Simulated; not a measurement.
# GaP (ordered beta-tin type): the structure under pressure, part 2 of 3

Aim: for GaP (ordered beta-tin type), follow the structure under pressure.

DFT PBEsol, scalar-relativistic, plane waves, PAW. Earlier steps stand in the parts before.

### Step 3. Cell and atoms relaxed at 18 GPa

It takes the final geometry of step 2.

input.yaml

```yaml
crystal:
  lattice:
    - [-2.3029422967, 2.3029422967, 1.2651586313]
    - [2.3029422967, -2.3029422967, 1.2651586313]
    - [2.3029422967, 2.3029422967, -1.2651586313]
  atoms:
    - { symbol: Ga, position: [0.0, 0.0, 0.0] }
    - { symbol: P, position: [0.75, 0.25, 0.5] }
scf:
  occupations: { method: gaussian, width: 0.1 }
output:
  forces: true
  stress: true
  eigenvalues: true
hamiltonian:
  xc: pbesol
basis:
  ecutwfc: 500
kpoints:
  mp_grid: { grid: [16, 16, 16] }
relax:
  f_tol: 0.005
  max_steps: 60
  cell: { stress_tol: 0.05, p_target: 18 }
```

Run with:

```
$ dft run input.yaml --threads 4 --pin off --max-ram 10240MiB --backend cpu --events-out ev --progress --plain --runs-dir out
```

Output:

```text
Warning: RAYON_NUM_THREADS=4 ignored (pool sized by the plan → 4); use --threads N
Engine: dft, x86_64-unknown-linux-gnu
Pseudopotentials: kind: paw
Pseudopotential: Ga, paw, valence charge 13, recommended cutoff 420 eV (normal), Ga.paw
Pseudopotential: P, paw, valence charge 5, recommended cutoff 420 eV (normal), P.paw
Functional definition: PBEsol
  exchange = pbesol_x
  correlation = pbesol_c
Crystal: 2 atoms, lattice volume = 26.839 Å³
Basis set: ecut = 500 eV, 681 PW (Γ), exchange–correlation on 54×54×54 points (8 copies of the dense FFT grid, shifted against one another)
Bands: 13, of which v1, the nominal top of the filled ones, is band 9 counted from 1 (8 counted from 0)
Symmetry: 8 space group operations
Space group: I-4m2 (ITA 119), of the structure as read, at distance tolerance 3.0e-5 Å
k-points: 349 of 4096 (time reversal used)
Non-local potential: Ga, projectors of the file, l = 0: 2, l = 1: 2, l = 2: 3, l = 3: 1
Non-local potential: P, projectors of the file, l = 0: 2, l = 1: 2, l = 2: 2
PAW form: soft (Blöchl's): semilocal exchange-correlation on the pseudo side does not see the compensation charge
PAW frozen core: Ga, regenerated for the run's functional, and the local potential with it (the file was generated under x = pbe(κ = 0.804, μ = 0.2195149727645171), c = pbe(β = 0.06672455060314922))
PAW frozen core: P, regenerated for the run's functional, and the local potential with it (the file was generated under x = pbe(κ = 0.804, μ = 0.2195149727645171), c = pbe(β = 0.06672455060314922))
PAW one-centre angular grid: Ga, 590 points (default); XC on 64 Gauss nodes
PAW one-centre angular grid: P, 110 points (default); XC on 64 Gauss nodes
Initial density: superposition of atomic densities (neutral atoms: chi_scale 0, normalization atom), corrected by the library's trained network
Initial wavefunctions: pseudopotential atomic-orbital guess
Functional: x = pbesol(κ = 0.804, μ = 0.12345679012345678), c = pbesol(β = 0.046)
SCF iter   1: F=—  HF=-4482.944349 eV  |F-HF|=—  |Δ(HF+E_count)|=         —  Δρ=5.08e-3  dr2=7.84e-3  ethr=1.77e-3  ⟨swp⟩=5.7  Hψ=27592  notcnv=0
preconditioner: auto → none  [metal: Δε(μ)=0.044 eV  Ē_g=16.570 eV  σ=0.100 eV  W_gap=0.23  n_scr=4 (ndim 8)  ℏωp=30.4 eV  f_vac=0.000  D(μ)=0.37/eV (n_scr^D=0)  sad-step TF]
SCF iter   2: F=—  HF=-4482.941278 eV  |F-HF|=—  |Δ(HF+E_count)|=   3.07e-3  Δρ=2.96e-3  dr2=2.72e-3  ethr=4.35e-5  ⟨swp⟩=2.0  Hψ=9367  notcnv=0
SCF iter   3: F=—  HF=-4482.940473 eV  |F-HF|=—  |Δ(HF+E_count)|=   8.05e-4  Δρ=5.12e-4  dr2=9.86e-5  ethr=1.51e-5  ⟨swp⟩=2.0  Hψ=5720  notcnv=0
SCF iter   4: F=—  HF=-4482.940438 eV  |F-HF|=—  |Δ(HF+E_count)|=   3.49e-5  Δρ=2.63e-4  dr2=1.06e-5  ethr=5.48e-7  ⟨swp⟩=2.0  Hψ=7606  notcnv=0
SCF iter   5: F=—  HF=-4482.940434 eV  |F-HF|=—  |Δ(HF+E_count)|=   4.05e-6  Δρ=5.15e-5  dr2=5.26e-7  ethr=5.91e-8  ⟨swp⟩=2.0  Hψ=7617  notcnv=0
SCF iter   6: F=—  HF=-4482.940433 eV  |F-HF|=—  |Δ(HF+E_count)|=   3.75e-7  Δρ=2.15e-5  dr2=7.09e-8  ethr=5.56e-10  ⟨swp⟩=5.9  Hψ=22031  notcnv=0
SCF iter   7: F=-4482.940433 eV  HF=-4482.940433 eV  |F-HF|=7.73e-10  |Δ(HF+E_count)|=   1.37e-8  Δρ=7.79e-6  dr2=6.20e-9  ethr=3.94e-10  ⟨swp⟩=4.1  Hψ=15786  notcnv=0
SCF 1 converged in 7 iterations: F = -4482.940433 eV  dr2 = 6.20e-9
relax step   1: F+E_penalty+E_count = -4482.94043337 eV  Δ(F+E_penalty+E_count) = +0.000e0 eV  max|allowed force component| = 5.725e-17 eV/Å  Δτ_max = 0.0000 Å  P = +23.978 GPa  Ω = 26.839 Å³  (7 SCF iters, dr2 threshold 1.00e-7 eV, accepted)
Crystal: 2 atoms, lattice volume = 27.597 Å³
Basis set: ecut = 500 eV, 721 PW (Γ), exchange–correlation on 54×54×54 points (8 copies of the dense FFT grid, shifted against one another)
Initial density: handed on by an earlier stage of this run
Initial wavefunctions: those handed on with the density
iter 1 solved again at ethr=2.45e-6 eV; its pass at ethr=3.10e-3 eV (dr2=4.41e-4 eV) is discarded
SCF iter   1: F=—  HF=-4483.041445 eV  |F-HF|=—  |Δ(HF+E_count)|=         —  Δρ=1.42e-3  dr2=4.53e-4  ethr=2.45e-6  ⟨swp⟩=1.6  Hψ=32672  notcnv=0
preconditioner: auto → none  [metal: Δε(μ)=0.033 eV  Ē_g=16.432 eV  σ=0.100 eV  W_gap=0.18  n_scr=4 (ndim 8)  ℏωp=30.0 eV  f_vac=0.000  D(μ)=0.43/eV (n_scr^D=0)]
SCF iter   2: F=—  HF=-4483.041348 eV  |F-HF|=—  |Δ(HF+E_count)|=   9.70e-5  Δρ=5.51e-4  dr2=6.07e-5  ethr=2.45e-6  ⟨swp⟩=2.9  Hψ=7575  notcnv=0
SCF iter   3: F=—  HF=-4483.041336 eV  |F-HF|=—  |Δ(HF+E_count)|=   1.19e-5  Δρ=2.92e-4  dr2=1.54e-5  ethr=3.37e-7  ⟨swp⟩=2.0  Hψ=7495  notcnv=0
SCF iter   4: F=—  HF=-4483.041334 eV  |F-HF|=—  |Δ(HF+E_count)|=   1.96e-6  Δρ=4.96e-5  dr2=3.38e-7  ethr=8.54e-8  ⟨swp⟩=2.1  Hψ=7352  notcnv=0
SCF iter   5: F=-4483.041334 eV  HF=-4483.041334 eV  |F-HF|=1.38e-9  |Δ(HF+E_count)|=   3.20e-8  Δρ=1.07e-5  dr2=1.65e-8  ethr=1.11e-9  ⟨swp⟩=5.5  Hψ=22320  notcnv=0
SCF 2 converged in 5 iterations: F = -4483.041334 eV  dr2 = 1.65e-8
relax step   2: F+E_penalty+E_count = -4483.04133439 eV  Δ(F+E_penalty+E_count) = -1.009e-1 eV  max|allowed force component| = 1.388e-16 eV/Å  Δτ_max = 0.0000 Å  P = +18.865 GPa  Ω = 27.597 Å³  energy of the carried Pulay correction = -8.445e-5 eV  (5 SCF iters, dr2 threshold 2.00e-7 eV, accepted)
Crystal: 2 atoms, lattice volume = 27.728 Å³
iter 1 solved again at ethr=8.05e-8 eV; its pass at ethr=3.10e-3 eV (dr2=1.45e-5 eV) is discarded
SCF iter   1: F=—  HF=-4483.056498 eV  |F-HF|=—  |Δ(HF+E_count)|=         —  Δρ=2.39e-4  dr2=1.25e-5  ethr=8.05e-8  ⟨swp⟩=2.0  Hψ=30567  notcnv=0
preconditioner: auto → none  [metal: Δε(μ)=0.030 eV  Ē_g=16.388 eV  σ=0.100 eV  W_gap=0.16  n_scr=4 (ndim 8)  ℏωp=29.9 eV  f_vac=0.000  D(μ)=0.44/eV (n_scr^D=0)]
SCF iter   2: F=—  HF=-4483.056495 eV  |F-HF|=—  |Δ(HF+E_count)|=   3.15e-6  Δρ=9.66e-5  dr2=1.83e-6  ethr=6.95e-8  ⟨swp⟩=2.9  Hψ=7605  notcnv=0
SCF iter   3: F=—  HF=-4483.056495 eV  |F-HF|=—  |Δ(HF+E_count)|=   1.89e-7  Δρ=4.79e-5  dr2=4.23e-7  ethr=1.01e-8  ⟨swp⟩=2.2  Hψ=7412  notcnv=0
SCF iter   4: F=-4483.056495 eV  HF=-4483.056495 eV  |F-HF|=6.71e-9  |Δ(HF+E_count)|=   3.60e-8  Δρ=8.64e-6  dr2=1.00e-8  ethr=1.11e-9  ⟨swp⟩=5.3  Hψ=22274  notcnv=0
SCF 3 converged in 4 iterations: F = -4483.056495 eV  dr2 = 1.00e-8
relax step   3: F+E_penalty+E_count = -4483.05649508 eV  Δ(F+E_penalty+E_count) = -1.516e-2 eV  max|allowed force component| = 5.898e-17 eV/Å  Δτ_max = 0.0000 Å  P = +18.042 GPa  Ω = 27.728 Å³  energy of the carried Pulay correction = -9.892e-5 eV  (4 SCF iters, dr2 threshold 2.00e-7 eV, accepted)
Initial wavefunctions: pseudopotential atomic-orbital guess (no wavefunctions were taken with the density)
iter 1 solved again at ethr=8.67e-7 eV; its pass at ethr=3.10e-3 eV (dr2=1.56e-4 eV) is discarded
SCF iter   1: F=—  HF=-4483.056599 eV  |F-HF|=—  |Δ(HF+E_count)|=         —  Δρ=1.74e-4  dr2=1.76e-7  ethr=8.67e-7  ⟨swp⟩=2.2  Hψ=38325  notcnv=0
eigensolver tolerance schedule: the retry pair's looser diagonalisation over-reported the residual by 884.27 of it (diagonalisation noise at 0.33 of the residual, at the tolerance the schedule requests for it); recorded, not acted on — ethr = c·dr2/N_el stays at c = 1.0e-1
preconditioner: auto → none  [metal: Δε(μ)=0.030 eV  Ē_g=16.385 eV  σ=0.100 eV  W_gap=0.17  n_scr=4 (ndim 8)  ℏωp=29.9 eV  f_vac=0.000  D(μ)=0.44/eV (n_scr^D=0)]
SCF iter   2: F=—  HF=-4483.056603 eV  |F-HF|=—  |Δ(HF+E_count)|=   3.32e-6  Δρ=8.82e-5  dr2=7.27e-8  ethr=9.80e-10  ⟨swp⟩=2.0  Hψ=7403  notcnv=0
SCF iter   3: F=—  HF=-4483.056604 eV  |F-HF|=—  |Δ(HF+E_count)|=   1.23e-6  Δρ=2.04e-5  dr2=9.73e-9  ethr=4.04e-10  ⟨swp⟩=2.1  Hψ=7327  notcnv=0
SCF iter   4: F=—  HF=-4483.056604 eV  |F-HF|=—  |Δ(HF+E_count)|=   5.69e-8  Δρ=2.77e-6  dr2=2.73e-10  ethr=5.41e-11  ⟨swp⟩=2.0  Hψ=7678  notcnv=0
SCF iter   5: F=-4483.056604 eV  HF=-4483.056604 eV  |F-HF|=1.64e-10  |Δ(HF+E_count)|=  9.80e-10  Δρ=9.96e-7  dr2=1.17e-11  ethr=1.00e-12  ⟨swp⟩=4.9  Hψ=24902  notcnv=0
SCF 4 converged in 5 iterations: F = -4483.056604 eV  dr2 = 1.17e-11
relax step   4: F+E_penalty+E_count = -4483.05660390 eV  Δ(F+E_penalty+E_count) = -1.088e-4 eV  max|allowed force component| = 5.551e-17 eV/Å  Δτ_max = 0.0000 Å  P = +18.045 GPa  Ω = 27.728 Å³  stress off target by 5.10e-2 GPa  SCF on the basis re-selected at this cell (its energy is not comparable with the rows above)  (5 SCF iters)
basis re-selected at this cell: Δ(F+E_penalty+E_count) = -1.088e-4 eV, ΔP = +0.004 GPa vs the last step (what re-selecting the basis moved, of the pressure what is left beyond the Pulay correction that the steps carried, after the strain that the cell walked since its last selection, with what the two solves' SCF thresholds leave and, on support functions, any second-order correction that the steps lacked; it is no measure of the basis error at this ecutwfc). This SCF's stress stands 5.10e-2 GPa from its target on what of the cell is left free (relax.cell.stress_tol is 5.00e-2 GPa) and its largest allowed force component is 5.55e-17 eV/Å (relax.f_tol is 5.00e-3 eV/Å): not within both, so this SCF does not close the relaxation
Crystal: 2 atoms, lattice volume = 27.736 Å³
iter 1 solved again at ethr=3.05e-10 eV; its pass at ethr=3.10e-3 eV (dr2=5.49e-8 eV) is discarded
SCF iter   1: F=—  HF=-4483.057411 eV  |F-HF|=—  |Δ(HF+E_count)|=         —  Δρ=1.46e-5  dr2=5.73e-8  ethr=3.05e-10  ⟨swp⟩=2.0  Hψ=30525  notcnv=0
preconditioner: auto → none  [metal: Δε(μ)=0.028 eV  Ē_g=16.384 eV  σ=0.100 eV  W_gap=0.16  n_scr=4 (ndim 8)  ℏωp=29.9 eV  f_vac=0.000  D(μ)=0.44/eV (n_scr^D=0)]
SCF iter   2: F=—  HF=-4483.057411 eV  |F-HF|=—  |Δ(HF+E_count)|=   8.33e-7  Δρ=5.66e-6  dr2=6.79e-9  ethr=3.05e-10  ⟨swp⟩=2.7  Hψ=7252  notcnv=0
SCF iter   3: F=-4483.057411 eV  HF=-4483.057411 eV  |F-HF|=6.39e-10  |Δ(HF+E_count)|=   1.35e-9  Δρ=2.96e-6  dr2=1.56e-9  ethr=3.61e-11  ⟨swp⟩=4.1  Hψ=15496  notcnv=0
SCF 5 converged in 3 iterations: F = -4483.057411 eV  dr2 = 1.56e-9
relax step   5: F+E_penalty+E_count = -4483.05741060 eV  Δ(F+E_penalty+E_count) = -8.067e-4 eV  max|allowed force component| = 5.551e-17 eV/Å  Δτ_max = 0.0000 Å  P = +18.001 GPa  Ω = 27.736 Å³  energy of the carried Pulay correction = -7.909e-7 eV  (3 SCF iters, dr2 threshold 6.50e-9 eV, accepted)
iter 1 solved again at ethr=8.37e-7 eV; its pass at ethr=3.10e-3 eV (dr2=1.51e-4 eV) is discarded
SCF iter   1: F=—  HF=-4483.057412 eV  |F-HF|=—  |Δ(HF+E_count)|=         —  Δρ=3.13e-6  dr2=1.70e-9  ethr=8.37e-7  ⟨swp⟩=2.2  Hψ=38344  notcnv=0
eigensolver tolerance schedule: the retry pair's looser diagonalisation over-reported the residual by 88384.65 of it (diagonalisation noise at an unbounded share of the residual, at the tolerance the schedule requests for it); recorded, not acted on — ethr = c·dr2/N_el stays at c = 1.0e-1
preconditioner: auto → none  [metal: Δε(μ)=0.028 eV  Ē_g=16.383 eV  σ=0.100 eV  W_gap=0.16  n_scr=4 (ndim 8)  ℏωp=29.9 eV  f_vac=0.000  D(μ)=0.44/eV (n_scr^D=0)]
SCF iter   2: F=—  HF=-4483.057411 eV  |F-HF|=—  |Δ(HF+E_count)|=   8.29e-7  Δρ=1.20e-6  dr2=2.78e-10  ethr=9.47e-12  ⟨swp⟩=3.2  Hψ=10249  notcnv=0
SCF iter   3: F=—  HF=-4483.057411 eV  |F-HF|=—  |Δ(HF+E_count)|=  5.09e-11  Δρ=6.61e-7  dr2=7.94e-11  ethr=1.55e-12  ⟨swp⟩=2.0  Hψ=7670  notcnv=0
SCF iter   4: F=-4483.057411 eV  HF=-4483.057411 eV  |F-HF|=9.09e-13  |Δ(HF+E_count)|=  9.09e-12  Δρ=6.08e-8  dr2=7.29e-13  ethr=1.00e-12  ⟨swp⟩=4.6  Hψ=24926  notcnv=0
SCF 6 converged in 4 iterations: F = -4483.057411 eV  dr2 = 7.29e-13
relax step   6: F+E_penalty+E_count = -4483.05741135 eV  Δ(F+E_penalty+E_count) = -7.517e-7 eV  max|allowed force component| = 5.204e-17 eV/Å  Δτ_max = 0.0000 Å  P = +18.001 GPa  Ω = 27.736 Å³  stress off target by 4.16e-3 GPa  SCF on the basis re-selected at this cell (its energy is not comparable with the rows above)  (4 SCF iters)
basis re-selected at this cell: Δ(F+E_penalty+E_count) = -7.517e-7 eV, ΔP = -0.000 GPa vs the last step (what re-selecting the basis moved, of the pressure what is left beyond the Pulay correction that the steps carried, after the strain that the cell walked since its last selection, with what the two solves' SCF thresholds leave and, on support functions, any second-order correction that the steps lacked; it is no measure of the basis error at this ecutwfc). This SCF's stress stands 4.16e-3 GPa from its target on what of the cell is left free (relax.cell.stress_tol is 5.00e-2 GPa) and its largest allowed force component is 5.20e-17 eV/Å (relax.f_tol is 5.00e-3 eV/Å): within both
SCF converged after 4 iterations
Free energy (F): -4483.057411 eV
Harris-Foulkes:  -4483.057411 eV  (|F-HF|=9.09e-13)
Internal energy: -4483.055200 eV  (E = F + TS)
E sigma→0 (E₀):  -4483.056306 eV
Entropy (-TS):   -0.002212 eV (-1.106 meV/atom)
Fermi energy:    13.018283 eV
--- Per-component energies (eV) ---
  E_band       = 31.135956
  E_kinetic    = 191.596107
  E_local      = -1845.295353  (includes V_loc(G=0)·N_el)
  E_nonlocal   = 459.299030
  E_hartree    = 882.391352
  E_xc         = -133.048398
  E_vxc        = -123.363560  (∫ρ·V_xc dr)
  E_paw        = -2501.900722  (= ΣΔE_a)
  E_vpaw       = -415.882946  (= ΣTr[D̂ρ^β])
  E_aug_tail   = -0.000035  (compensation charges beyond the density's cutoff)
  E_ewald      = -1537.006255
  E_core_change = 0.909074  (= ΣΔE_core)
  E_smearing   = -0.002212  (= −TS)
  E_closure    = -0.000000  (closes the sum)
  Σ components = -4483.057411   (vs F -4483.057411, Δ=0.00e0)
--- Forces (eV/Å), atoms counted from 1 ---
  atom   1  Ga    -0.00000000     0.00000000     0.00000000
  atom   2  P     -0.00000000     0.00000000    -0.00000000
  max |Σ_I F_I| component: 1.18e-16 eV/Å
--- Stress (GPa, compression-positive) ---
       18.003031       0.000000       0.000000
        0.000000      18.003031       0.000000
        0.000000       0.000000      17.995838
  P = ⅓ Tr σ = 18.0006 GPa (180.006 kbar)
--- Band table (eV; the first three rows and the last of 349) ---
  k-point 0: bands = ["-2.7729", "-2.4369", "-2.2889", "-2.2380", "-2.0621", "-2.0621", "9.7064", "9.7064", "10.6720", "15.6456", "19.2501", "22.9245", "22.9245"]
  k-point 1: bands = ["-2.7440", "-2.4181", "-2.2863", "-2.2413", "-2.0612", "-2.0609", "8.8678", "9.7608", "11.3771", "15.8940", "19.2009", "21.8078", "22.5837"]
  k-point 2: bands = ["-2.6797", "-2.3449", "-2.2753", "-2.2508", "-2.0577", "-2.0569", "7.6500", "9.9226", "12.2018", "16.6186", "19.0455", "20.5401", "21.8597"]
  k-point 348: bands = ["-2.7292", "-2.6053", "-2.1085", "-2.0378", "-2.0378", "2.1125", "5.3582", "5.3582", "5.8622", "17.7959", "19.8221", "26.1843", "26.1843"]
--- Relaxed structure (4 steps of the walk, 4 accepted, 2 SCFs on fresh bases) ---
  F+E_penalty+E_count = -4483.05741135 eV   max|allowed force component| = 5.204e-17 eV/Å   (the final SCF, on the basis selected at the relaxed cell)
  cell:  # Å, volume = 27.7356 Å³
    - [-2.326428502650467, 2.326428502650467, 1.2811463070435005]
    - [2.326428502650467, -2.326428502650467, 1.2811463070435005]
    - [2.326428502650467, 2.326428502650467, -1.2811463070435005]
  atoms:
    - { symbol: Ga, position: [1.5222833696421666e-34, -9.865896670122855e-35, -2.508873036654452e-34] }
    - { symbol: P, position: [0.7500000000000001, 0.24999999999999992, 0.5000000000000001] }
```

Wall time 54 s (4 threads of Intel Xeon at 2.70GHz, shared host); peak memory 0.59 GiB.

Relaxation path:

```
step  energy from step 1 (eV/cell)  largest force component (eV/Å)  pressure (GPa)  volume (Å³)
   1                        0.0000                          0.0000           23.98        26.84
   2                       -0.1009                          0.0000           18.86        27.60
   3                       -0.1161                          0.0000           18.04        27.73
   4                       -0.1162                          0.0000           18.05        27.73
   5                       -0.1170                          0.0000           18.00        27.74
   6                       -0.1170                          0.0000           18.00        27.74
```

Step 1 is the start. Steps 4, 6 each repeat the geometry before them on a plane-wave basis chosen anew, so the energy can jump there without any move.

Lengths and angles in the start's conventional setting:

«Before» is this run's own start.

|  | before | after | change |
| --- | --- | --- | --- |
| a (Å) | 4.606 | 4.653 | +1.0 % |
| b (Å) | 4.606 | 4.653 | +1.0 % |
| c (Å) | 2.530 | 2.562 | +1.3 % |
| volume (Å³/atom) | 13.42 | 13.87 | +3.3 % |
| shortest distance (Å) | 2.388 | 2.413 | +1.0 % |
| space group (0.01 Å) | I-4m2 | I-4m2 | same |

Forces and stress were held to the start's 8 operations: a distortion of lower symmetry was not tested.

(Continued in part 3 of 3.)
